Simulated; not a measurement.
**LiBi: a trial structure relaxed**

Where does LiBi go from the start given, random cell with space group P31m (No. 157)?

Computed with an electronic-structure code (DFT PBE, scalar-relativistic, plane waves, PAW, unless a step's input says otherwise).

1 further run of the same task is left out (it didn't finish).

## (1) The starting structure

Symmetry: P31m, No. 157, trigonal system. Conventional cell: a = 5.939 Å, b = 5.939 Å, c = 5.184 Å, α = 90.00°, β = 90.00°, γ = 120.00°. Li (site symmetry m) is surrounded by 1 Bi at 2.66 Å and 4 Li at 2.99 Å. Bi (site symmetry m) has 2 Bi at 2.36 Å and 1 Li at 2.66 Å as nearest neighbours.

Coordinates:

```
Li Bi
1.0
     5.93890    0.00000    0.00000
    -2.96945    5.14324    0.00000
     0.00000    0.00000    5.18354
Li Bi
3 3
Direct
  0.46811 0.00000 0.71738
  0.00000 0.46811 0.71738
  0.53189 0.53189 0.71738
  0.22915 0.00000 0.15137
  0.00000 0.22915 0.15137
  0.77085 0.77085 0.15137
```

## (2) Rough relaxation on the coarse mesh

Contents of input.yaml:

```yaml
crystal:
  lattice:
    - [5.9389047634, 0.0, 0.0]
    - [-2.9694523817, 5.1432423958, 0.0]
    - [0.0, 0.0, 5.1835369615]
  atoms:
    - { symbol: Li, position: [0.4681092263, 0.0, 0.7173769876] }
    - { symbol: Li, position: [0.0, 0.4681092263, 0.7173769876] }
    - { symbol: Li, position: [0.5318907737, 0.5318907737, 0.7173769876] }
    - { symbol: Bi, position: [0.2291473682, 0.0, 0.1513745791] }
    - { symbol: Bi, position: [0.0, 0.2291473682, 0.1513745791] }
    - { symbol: Bi, position: [0.7708526318, 0.7708526318, 0.1513745791] }
basis:
  ecutwfc: 420
kpoints:
  mp_grid: { grid: [3, 3, 4] }
hamiltonian:
  xc: pbe
scf:
  occupations: { method: gaussian, width: 0.1 }
  lower_state_search: "off"
output:
  forces: true
  stress: true
  eigenvalues: true
relax:
  adjacent_minimum: "off"
  f_tol: 0.04
  max_steps: 70
  cell: { stress_tol: 0.4 }
```

Started as:

```console
$ dft run input.yaml --threads 1 --pin off --max-ram 2560MiB --backend cpu --events-out ev --progress --plain --runs-dir out
```

What it wrote:

```text
Warning: RAYON_NUM_THREADS=1 ignored (pool sized by the plan → 1); use --threads N
Engine: dft, aarch64-unknown-linux-gnu
Pseudopotentials: kind: paw
Pseudopotential: Li, paw, valence charge 3, recommended cutoff 420 eV (normal), Li.paw
Pseudopotential: Bi, paw, valence charge 15, recommended cutoff 420 eV (normal), Bi.paw
Functional definition: PBE
  parameter kappa = 0.804
  parameter beta = 0.06672455060314922
  exchange = pbe_x(kappa = kappa, mu = beta*pi^2/3)
  correlation = pbe_c(beta = beta)
Crystal: 6 atoms, lattice volume = 158.332 Å³
Basis set: ecut = 420 eV, 3089 PW (Γ), exchange–correlation on 80×80×72 points (8 copies of the dense FFT grid, shifted against one another)
Bands: 33, of which v1, the nominal top of the filled ones, is band 27 counted from 1 (26 counted from 0)
Symmetry: 6 space group operations
Space group: P31m (ITA 157), of the structure as read, at distance tolerance 5.4e-5 Å
k-points: 10 of 36 (time reversal used)
Non-local potential: Li, projectors of the file, l = 0: 3, l = 1: 2, l = 2: 1
Non-local potential: Bi, projectors of the file, l = 0: 2, l = 1: 2, l = 2: 2, l = 3: 2
PAW form: soft (Blöchl's): semilocal exchange-correlation on the pseudo side does not see the compensation charge
PAW one-centre angular grid: Li, 110 points (default); XC on 64 Gauss nodes
PAW one-centre angular grid: Bi, 590 points (default); XC on 64 Gauss nodes
Initial density: superposition of atomic densities (neutral atoms: chi_scale 0, normalization atom), corrected by the library's trained network
Initial wavefunctions: pseudopotential atomic-orbital guess
Functional: x = pbe(κ = 0.804, μ = 0.2195149727645171), c = pbe(β = 0.06672455060314922)
SCF iter   1: F=—  HF=-37795.994642 eV  |F-HF|=—  |Δ(HF+E_count)|=         —  Δρ=3.38e-3  dr2=4.88e-2  ethr=1.77e-3  ⟨swp⟩=7.4  Hψ=1647  notcnv=0
preconditioner: auto → Resta (q_TF=auto, 2.280 Å⁻¹)  ε∞=4.0  [insulator: Δε(μ)=0.197 eV  Ē_g=6.800 eV  σ=0.100 eV  W_gap=0.61  n_scr=26 (ndim 8)  ℏωp=11.8 eV  f_vac=0.003  D(μ)=3.43/eV (n_scr^D=20)  ε∞_Penn≈4.0]
SCF iter   2: F=—  HF=-37795.991084 eV  |F-HF|=—  |Δ(HF+E_count)|=   3.56e-3  Δρ=1.96e-3  dr2=1.43e-2  ethr=9.04e-5  ⟨swp⟩=1.1  Hψ=411  notcnv=0
SCF iter   3: F=—  HF=-37795.990419 eV  |F-HF|=—  |Δ(HF+E_count)|=   6.65e-4  Δρ=4.71e-4  dr2=7.59e-4  ethr=2.64e-5  ⟨swp⟩=2.0  Hψ=370  notcnv=0
SCF iter   4: F=—  HF=-37795.990486 eV  |F-HF|=—  |Δ(HF+E_count)|=   6.64e-5  Δρ=1.06e-4  dr2=2.19e-5  ethr=1.41e-6  ⟨swp⟩=2.0  Hψ=398  notcnv=0
SCF iter   5: F=—  HF=-37795.990546 eV  |F-HF|=—  |Δ(HF+E_count)|=   6.02e-5  Δρ=3.39e-5  dr2=2.29e-6  ethr=4.06e-8  ⟨swp⟩=2.0  Hψ=562  notcnv=0
SCF iter   6: F=—  HF=-37795.990546 eV  |F-HF|=—  |Δ(HF+E_count)|=   1.95e-7  Δρ=7.95e-6  dr2=1.35e-7  ethr=4.24e-9  ⟨swp⟩=2.0  Hψ=561  notcnv=0
SCF iter   7: F=-37795.990546 eV  HF=-37795.990546 eV  |F-HF|=2.10e-9  |Δ(HF+E_count)|=   1.02e-7  Δρ=1.56e-6  dr2=4.49e-9  ethr=1.85e-10  ⟨swp⟩=10.7  Hψ=1560  notcnv=0
SCF 1 converged in 7 iterations: F = -37795.990546 eV  dr2 = 4.49e-9
relax step   1: F+E_penalty+E_count = -37795.99054601 eV  Δ(F+E_penalty+E_count) = +0.000e0 eV  max|allowed force component| = 1.938e1 eV/Å  Δτ_max = 0.0000 Å  P = +26.896 GPa  Ω = 158.332 Å³  (7 SCF iters, dr2 threshold 1.00e-7 eV, accepted)
Crystal: 6 atoms, lattice volume = 162.785 Å³
Basis set: ecut = 420 eV, 3167 PW (Γ), exchange–correlation on 80×80×72 points (8 copies of the dense FFT grid, shifted against one another)
Initial density: handed on by an earlier stage of this run
Initial wavefunctions: those handed on with the density
iter 1 solved again at ethr=1.37e-4 eV; its pass at ethr=3.10e-3 eV (dr2=7.39e-2 eV) is discarded
SCF iter   1: F=—  HF=-37802.899141 eV  |F-HF|=—  |Δ(HF+E_count)|=         —  Δρ=1.00e-2  dr2=7.59e-2  ethr=1.37e-4  ⟨swp⟩=1.0  Hψ=2045  notcnv=0
preconditioner: auto → LDOS  [metal: Δε(μ)=0.027 eV  Ē_g=6.381 eV  σ=0.100 eV  W_gap=0.15  n_scr=26 (ndim 8)  ℏωp=11.6 eV  f_vac=0.012  D(μ)=2.60/eV (n_scr^D=8)  β→1.0]
SCF iter   2: F=—  HF=-37802.878154 eV  |F-HF|=—  |Δ(HF+E_count)|=   2.10e-2  Δρ=1.88e-3  dr2=5.36e-3  ethr=1.37e-4  ⟨swp⟩=2.0  Hψ=622  notcnv=0
SCF iter   3: F=—  HF=-37802.877283 eV  |F-HF|=—  |Δ(HF+E_count)|=   8.71e-4  Δρ=6.62e-4  dr2=1.02e-3  ethr=9.92e-6  ⟨swp⟩=2.0  Hψ=572  notcnv=0
SCF iter   4: F=—  HF=-37802.877101 eV  |F-HF|=—  |Δ(HF+E_count)|=   1.82e-4  Δρ=2.26e-4  dr2=1.38e-4  ethr=1.90e-6  ⟨swp⟩=2.0  Hψ=571  notcnv=0
SCF iter   5: F=—  HF=-37802.877128 eV  |F-HF|=—  |Δ(HF+E_count)|=   2.72e-5  Δρ=7.80e-5  dr2=1.46e-5  ethr=2.55e-7  ⟨swp⟩=2.0  Hψ=571  notcnv=0
SCF iter   6: F=—  HF=-37802.877128 eV  |F-HF|=—  |Δ(HF+E_count)|=   8.76e-8  Δρ=2.02e-5  dr2=1.37e-6  ethr=2.70e-8  ⟨swp⟩=2.0  Hψ=572  notcnv=0
SCF iter   7: F=-37802.877129 eV  HF=-37802.877129 eV  |F-HF|=3.34e-8  |Δ(HF+E_count)|=   6.55e-7  Δρ=6.23e-6  dr2=1.02e-7  ethr=1.11e-9  ⟨swp⟩=7.1  Hψ=1427  notcnv=0
SCF 2 converged in 7 iterations: F = -37802.877129 eV  dr2 = 1.02e-7
relax step   2: F+E_penalty+E_count = -37802.87712876 eV  Δ(F+E_penalty+E_count) = -6.887e0 eV  max|allowed force component| = 4.159e0 eV/Å  Δτ_max = 0.1971 Å  P = +7.336 GPa  Ω = 162.785 Å³  energy of the carried Pulay correction = -8.433e-4 eV  (7 SCF iters, dr2 threshold 6.00e-7 eV, accepted)
Crystal: 6 atoms, lattice volume = 163.627 Å³
Basis set: ecut = 420 eV, 3239 PW (Γ), exchange–correlation on 80×80×72 points (8 copies of the dense FFT grid, shifted against one another)
iter 1 solved again at ethr=2.50e-4 eV; its pass at ethr=3.10e-3 eV (dr2=1.35e-1 eV) is discarded
SCF iter   1: F=—  HF=-37804.232332 eV  |F-HF|=—  |Δ(HF+E_count)|=         —  Δρ=7.77e-3  dr2=1.35e-1  ethr=2.50e-4  ⟨swp⟩=1.0  Hψ=2048  notcnv=0
preconditioner: auto → Kerker (q_TF=auto, 2.268 Å⁻¹)  [metal: Δε(μ)=0.106 eV  Ē_g=6.342 eV  σ=0.100 eV  W_gap=0.48  n_scr=26 (ndim 8)  ℏωp=11.6 eV  f_vac=0.007  D(μ)=2.64/eV (n_scr^D=8)]
SCF iter   2: F=—  HF=-37804.218885 eV  |F-HF|=—  |Δ(HF+E_count)|=   1.34e-2  Δρ=4.69e-3  dr2=6.50e-2  ethr=2.49e-4  ⟨swp⟩=1.0  Hψ=330  notcnv=0
preconditioner: auto → Resta (q_TF=auto, 2.268 Å⁻¹)  ε∞=4.3  [insulator: Δε(μ)=0.117 eV  Ē_g=6.355 eV  σ=0.100 eV  W_gap=0.51  n_scr=26 (ndim 8)  ℏωp=11.6 eV  f_vac=0.007  D(μ)=2.52/eV (n_scr^D=8)  ε∞_Penn≈4.3]
SCF iter   3: F=—  HF=-37804.204029 eV  |F-HF|=—  |Δ(HF+E_count)|=   1.49e-2  Δρ=8.02e-4  dr2=1.69e-3  ethr=1.20e-4  ⟨swp⟩=2.0  Hψ=403  notcnv=0
SCF iter   4: F=—  HF=-37804.203746 eV  |F-HF|=—  |Δ(HF+E_count)|=   2.82e-4  Δρ=2.15e-4  dr2=1.13e-4  ethr=3.12e-6  ⟨swp⟩=2.7  Hψ=548  notcnv=0
SCF iter   5: F=—  HF=-37804.203771 eV  |F-HF|=—  |Δ(HF+E_count)|=   2.44e-5  Δρ=5.67e-5  dr2=7.65e-6  ethr=2.09e-7  ⟨swp⟩=2.7  Hψ=601  notcnv=0
SCF iter   6: F=-37804.203776 eV  HF=-37804.203776 eV  |F-HF|=1.01e-7  |Δ(HF+E_count)|=   4.91e-6  Δρ=1.42e-5  dr2=4.60e-7  ethr=1.11e-9  ⟨swp⟩=6.3  Hψ=1720  notcnv=0
SCF 3 converged in 6 iterations: F = -37804.203776 eV  dr2 = 4.60e-7
relax step   3: F+E_penalty+E_count = -37804.20377565 eV  Δ(F+E_penalty+E_count) = -1.327e0 eV  max|allowed force component| = 2.222e0 eV/Å  Δτ_max = 0.1767 Å  P = +3.072 GPa  Ω = 163.627 Å³  energy of the carried Pulay correction = -1.000e-3 eV  (6 SCF iters, dr2 threshold 6.00e-7 eV, accepted)
[... 11 lines left out ...]
relax step   4: F+E_penalty+E_count = -37804.81657869 eV  Δ(F+E_penalty+E_count) = -6.128e-1 eV  max|allowed force component| = 9.497e-1 eV/Å  Δτ_max = 0.1982 Å  P = +1.581 GPa  Ω = 158.133 Å³  energy of the carried Pulay correction = +3.834e-5 eV  (6 SCF iters, dr2 threshold 6.00e-7 eV, accepted)
[... 10 lines left out ...]
relax step   5: F+E_penalty+E_count = -37805.20503720 eV  Δ(F+E_penalty+E_count) = -3.885e-1 eV  max|allowed force component| = 4.291e-1 eV/Å  Δτ_max = 0.1953 Å  P = +0.220 GPa  Ω = 157.010 Å³  energy of the carried Pulay correction = +2.551e-4 eV  (5 SCF iters, dr2 threshold 6.00e-7 eV, accepted)
[... 10 lines left out ...]
relax step   6: F+E_penalty+E_count = -37805.46303819 eV  Δ(F+E_penalty+E_count) = -2.580e-1 eV  max|allowed force component| = 2.923e-1 eV/Å  Δτ_max = 0.1939 Å  P = -0.206 GPa  Ω = 153.342 Å³  energy of the carried Pulay correction = +9.738e-4 eV  (6 SCF iters, dr2 threshold 6.00e-7 eV, accepted)
[... 11 lines left out ...]
relax step   7: F+E_penalty+E_count = -37805.59413555 eV  Δ(F+E_penalty+E_count) = -1.311e-1 eV  max|allowed force component| = 1.211e-1 eV/Å  Δτ_max = 0.1950 Å  P = +0.008 GPa  Ω = 150.073 Å³  energy of the carried Pulay correction = +1.629e-3 eV  (6 SCF iters, dr2 threshold 6.00e-7 eV, accepted)
[... 11 lines left out ...]
relax step   8: F+E_penalty+E_count = -37805.61794692 eV  Δ(F+E_penalty+E_count) = -2.381e-2 eV  max|allowed force component| = 2.504e-2 eV/Å  Δτ_max = 0.1213 Å  P = +0.216 GPa  Ω = 148.562 Å³  energy of the carried Pulay correction = +1.936e-3 eV  (6 SCF iters, dr2 threshold 6.00e-7 eV, accepted)
Basis set: ecut = 420 eV, 2889 PW (Γ), exchange–correlation on 90×90×64 points (8 copies of the dense FFT grid, shifted against one another)
Initial wavefunctions: pseudopotential atomic-orbital guess (no wavefunctions were taken with the density)
iter 1 solved again at ethr=2.24e-7 eV; its pass at ethr=3.10e-3 eV (dr2=1.21e-4 eV) is discarded
SCF iter   1: F=—  HF=-37805.616297 eV  |F-HF|=—  |Δ(HF+E_count)|=         —  Δρ=2.60e-4  dr2=3.91e-6  ethr=2.24e-7  ⟨swp⟩=3.2  Hψ=2445  notcnv=0
preconditioner: auto → Resta (q_TF=auto, 2.305 Å⁻¹)  ε∞=4.0  [insulator: Δε(μ)=0.292 eV  Ē_g=7.500 eV  σ=0.100 eV  W_gap=0.67  n_scr=26 (ndim 8)  ℏωp=12.9 eV  f_vac=0.000  D(μ)=1.72/eV (n_scr^D=8)  ε∞_Penn≈4.0]
SCF iter   2: F=—  HF=-37805.616878 eV  |F-HF|=—  |Δ(HF+E_count)|=   5.81e-4  Δρ=1.32e-4  dr2=9.83e-7  ethr=7.24e-9  ⟨swp⟩=2.6  Hψ=537  notcnv=0
SCF iter   3: F=—  HF=-37805.617084 eV  |F-HF|=—  |Δ(HF+E_count)|=   2.06e-4  Δρ=5.29e-6  dr2=8.47e-9  ethr=1.82e-9  ⟨swp⟩=2.0  Hψ=547  notcnv=0
SCF iter   4: F=-37805.617084 eV  HF=-37805.617084 eV  |F-HF|=5.88e-9  |Δ(HF+E_count)|=   2.42e-7  Δρ=1.02e-6  dr2=1.59e-9  ethr=7.11e-12  ⟨swp⟩=6.8  Hψ=1479  notcnv=0
SCF 9 converged in 4 iterations: F = -37805.617084 eV  dr2 = 1.59e-9
relax step   9: F+E_penalty+E_count = -37805.61708376 eV  Δ(F+E_penalty+E_count) = +8.632e-4 eV  max|allowed force component| = 2.506e-2 eV/Å  Δτ_max = 0.0000 Å  P = +0.199 GPa  Ω = 148.562 Å³  stress off target by 3.21e-1 GPa  SCF on the basis re-selected at this cell (its energy is not comparable with the rows above)  (4 SCF iters)
basis re-selected at this cell: Δ(F+E_penalty+E_count) = +8.632e-4 eV, ΔP = -0.017 GPa vs the last step (what re-selecting the basis moved, of the pressure what is left beyond the Pulay correction that the steps carried, after the strain that the cell walked since its last selection, with what the two solves' SCF thresholds leave and, on support functions, any second-order correction that the steps lacked; it is no measure of the basis error at this ecutwfc). The dense FFT grid was sized anew with the basis: this SCF ran on 45×45×32 points, the steps before it on 40×40×36, so part of this shift can come from that change (see relax.cell in the input reference). This SCF's stress stands 3.21e-1 GPa from its target on what of the cell is left free (relax.cell.stress_tol is 4.00e-1 GPa) and its largest allowed force component is 2.51e-2 eV/Å (relax.f_tol is 4.00e-2 eV/Å): within both
SCF converged after 4 iterations
Free energy (F): -37805.617084 eV
Harris-Foulkes:  -37805.617084 eV  (|F-HF|=5.88e-9)
Internal energy: -37805.608481 eV  (E = F + TS)
E sigma→0 (E₀):  -37805.612783 eV
Entropy (-TS):   -0.008602 eV (-1.434 meV/atom)
Fermi energy:    8.116248 eV
--- Per-component energies (eV) ---
  E_band       = -628.813179
  E_kinetic    = 973.550102
  E_local      = -5411.666701  (includes V_loc(G=0)·N_el)
  E_nonlocal   = 1577.190577
  E_hartree    = 1801.489989
  E_xc         = -484.974635
  E_vxc        = -473.250338  (∫ρ·V_xc dr)
  E_paw        = -32053.748692  (= ΣΔE_a)
  E_vpaw       = -897.615984  (= ΣTr[D̂ρ^β])
  E_aug_tail   = -0.001298  (compensation charges beyond the density's cutoff)
  E_ewald      = -4207.447823
  E_smearing   = -0.008602  (= −TS)
  E_closure    = -0.000000  (closes the sum)
  Σ components = -37805.617084   (vs F -37805.617084, Δ=0.00e0)
--- Forces (eV/Å), atoms counted from 1 ---
  atom   1  Li     0.01287883     0.00000000    -0.00041736
  atom   2  Li    -0.00643941     0.01115339    -0.00041736
  atom   3  Li    -0.00643941    -0.01115339    -0.00041736
  atom   4  Bi    -0.02506161     0.00000000     0.00041695
  atom   5  Bi     0.01253081    -0.02170399     0.00041695
  atom   6  Bi     0.01253081     0.02170399     0.00041695
  max |Σ_I F_I| component: 1.22e-6 eV/Å
--- Stress (GPa, compression-positive) ---
        0.138003       0.000000      -0.000000
       -0.000000       0.138003       0.000000
       -0.000000       0.000000       0.320983
  P = ⅓ Tr σ = 0.1990 GPa (1.990 kbar)
--- Band table (eV; the first three rows and the last of 10) ---
  k-point 0: bands = ["-39.0464", "-39.0436", "-39.0436", "-14.9525", "-14.9525", "-14.9441", "-14.8372", "-14.8372", "-14.8290", "-14.7950", "-14.7933", "-14.7933", "-14.7734", "-14.7525", "-14.7306", "-14.7306", "-14.6895", "-14.6895", "-4.6161", "-1.8106", "-1.8106", "4.0682", "4.8489", "4.8489", "5.3735", "5.5872", "8.8659", "8.8659", "8.8695", "11.6809", "11.6809", "12.3096", "12.3096"]
  k-point 1: bands = ["-39.0464", "-39.0436", "-39.0436", "-14.9523", "-14.9523", "-14.9436", "-14.8372", "-14.8372", "-14.8305", "-14.7939", "-14.7939", "-14.7917", "-14.7733", "-14.7537", "-14.7314", "-14.7314", "-14.6855", "-14.6855", "-4.5310", "-1.7032", "-1.7032", "4.0984", "4.3164", "4.8872", "4.8872", "5.9173", "7.2088", "7.2088", "10.5688", "10.6646", "11.2208", "11.7854", "11.7854"]
  k-point 2: bands = ["-39.0464", "-39.0436", "-39.0436", "-14.9522", "-14.9522", "-14.9431", "-14.8372", "-14.8372", "-14.8320", "-14.7945", "-14.7945", "-14.7885", "-14.7732", "-14.7549", "-14.7321", "-14.7321", "-14.6814", "-14.6814", "-4.4403", "-1.5868", "-1.5868", "3.3397", "4.5382", "4.9272", "4.9272", "6.2541", "6.2541", "6.3916", "9.3653", "9.5482", "11.3686", "11.3686", "12.6212"]
  k-point 9: bands = ["-39.0449", "-39.0449", "-39.0440", "-15.0018", "-14.9666", "-14.9666", "-14.8296", "-14.8150", "-14.8150", "-14.7899", "-14.7899", "-14.7597", "-14.7437", "-14.7437", "-14.7385", "-14.7384", "-14.6951", "-14.6951", "-3.6687", "-2.6034", "-2.6034", "5.1951", "5.2152", "5.2152", "5.3376", "5.9255", "5.9255", "9.9234", "9.9234", "10.2163", "11.2682", "11.2682", "11.8490"]
--- Relaxed structure (8 steps of the walk, 8 accepted, 1 SCFs on fresh bases) ---
  F+E_penalty+E_count = -37805.61708376 eV   max|allowed force component| = 2.506e-2 eV/Å   (the final SCF, on the basis selected at the relaxed cell)
  cell:  # Å, volume = 148.5622 Å³
    - [6.108599857803933, 2.396153620733698e-33, -4.668975805106102e-33]
    - [-3.0542999289019663, 5.2902026584122135, 1.3579561816469591e-33]
    - [-5.68980407795719e-34, -4.9209116349900005e-34, 4.597210031725736]
  atoms:
    - { symbol: Li, position: [0.6429538056097726, -3.1479660487581426e-18, 0.6843960016254128] }
    - { symbol: Li, position: [9.557852369588621e-35, 0.6429538056097726, 0.6843960016254128] }
    - { symbol: Li, position: [0.3570461943902274, 0.35704619439022744, 0.6843960016254128] }
    - { symbol: Bi, position: [0.2991958678172448, -3.1479660487581446e-18, 0.18435556507458695] }
    - { symbol: Bi, position: [2.5745960968652773e-35, 0.2991958678172448, 0.18435556507458695] }
    - { symbol: Bi, position: [0.7008041321827553, 0.7008041321827553, 0.18435556507458695] }
```

Run time: 37 s. Hardware: 1 thread of Arm Neoverse V2, shared host; peak memory 0.36 GiB.

The steps of the relaxation:

```csv
step,E - E(step 1) (eV/cell),largest force component (eV/Å),pressure (GPa),volume (Å³)
1,0.0000,19.3790,26.90,158.33
2,-6.8866,4.1591,7.34,162.78
3,-8.2132,2.2219,3.07,163.63
4,-8.8260,0.9497,1.58,158.13
5,-9.2145,0.4291,0.22,157.01
6,-9.4725,0.2923,-0.21,153.34
7,-9.6036,0.1211,0.01,150.07
8,-9.6274,0.0250,0.22,148.56
9,-9.6265,0.0251,0.20,148.56
```

Step 1 is the start. Step 9 repeats the geometry before it on a plane-wave basis chosen anew for that cell, so its energy need not be comparable with the rows above.

|  | before | after | change |
| --- | --- | --- | --- |
| a (Å) | 5.939 | 6.109 | +2.9 % |
| b (Å) | 5.939 | 6.109 | +2.9 % |
| c (Å) | 5.184 | 4.597 | -11.3 % |
| volume (Å³/atom) | 26.39 | 24.76 | -6.2 % |
| shortest distance (Å) | 2.357 | 3.065 | +30.0 % |
| space group (0.01 Å) | P31m | P-62m | changed |

(Continued in part 2 of 2.)
